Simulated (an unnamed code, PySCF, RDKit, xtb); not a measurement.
# C4H8BBrO: ranking a sample of isomers

Which of a sample of isomers of C4H8BBrO is the most stable in the gas at 298.15 K, and what are its properties? The sample is small against all isomers, and the most stable one of this formula need not be in it.

Plan: many cheap relaxations first (GFN2-xTB), then density-functional screening, relaxation at r2SCAN-D4/def2-SVP, vibrations (at GFN2-xTB) and a final energy. The numbers are computed, not measured.

## 1. Drawing up candidates

Isomers were taken from a list of plausible structures; this is a sample, not all of them. That gives 8 candidates.

```csv
label,SMILES,spin
c134,C=C[C@H](C)OBBr,singlet
c163,BCO/C(C)=C/Br,singlet
c228,BrB1CCCCO1,singlet
c285,B/C(=C/Br)COC,singlet
c335,C[C@@H]1OBC[C@H]1Br,singlet
c473,B/C(C)=C(\Br)OC,singlet
c955,Br[BH2-][O+]1CC=CC1,singlet
c992,C#C[B@H-](Br)[O+](C)C,singlet
```

Candidates are built by distance geometry, with a force field where one applies, in up to four conformers (letters a to d).

**Question.** With final energies at CCSD(T)/def2-SVP + MP2/def2-TZVPP - MP2/def2-SVP, which structure will this search put lowest in free energy, and by what margin?

| quantity | value |
| --- | --- |
| lowest structure found | BrB1CCCCO1, singlet |
| next finalist | C=C[C@H](C)OBBr, singlet, 21.5 kcal/mol higher in G |
| share at equilibrium, among the finalists | 100.0 % |
| dipole moment (PBE0/def2-SVPD) | 3.66 D |
| HOMO energy (PBE0/def2-SVPD) | -7.87 eV |
| LUMO energy (PBE0/def2-SVPD) | -0.13 eV |
| HOMO–LUMO gap (PBE0/def2-SVPD) | 7.74 eV |
| lowest excitation (TD-PBE0/def2-SVPD) | 6.24 eV (f = 0.001) |
| strongest of the states computed, same level | 6.91 eV (f = 0.137) |
| lowest triplet excitation, same level, Tamm-Dancoff | 5.99 eV |
| vertical ionisation energy | 9.89 eV |
| vertical electron affinity | -1.11 eV (unbound: the value depends on the basis) |
| vertical triplet less singlet | +6.03 eV |

The lowest structure found is `BrB1CCCCO1`. The margin of 21.5 kcal/mol over the next finalist is beyond the usual error of the last level; it says nothing of structures that weren't ranked. GFN2-xTB, HF/STO-3G, r2SCAN-D4/def2-SVP, r2SCAN-D4/def2-SVP, relaxed, HF/def2-SVP and MP2/def2-SVP already put its bonding pattern lowest among the structures in one piece. 2 minima inside the window were never screened. The search is not exhaustive (a finite list of starts, one conformer a finalist), so a lower isomer can't be ruled out. Only 8 drawn patterns were tried, so whole families of isomers are missing, and the result ranks this sample alone. The lowest isomer need not be the one that is made and kept in a bottle, which depends on barriers.
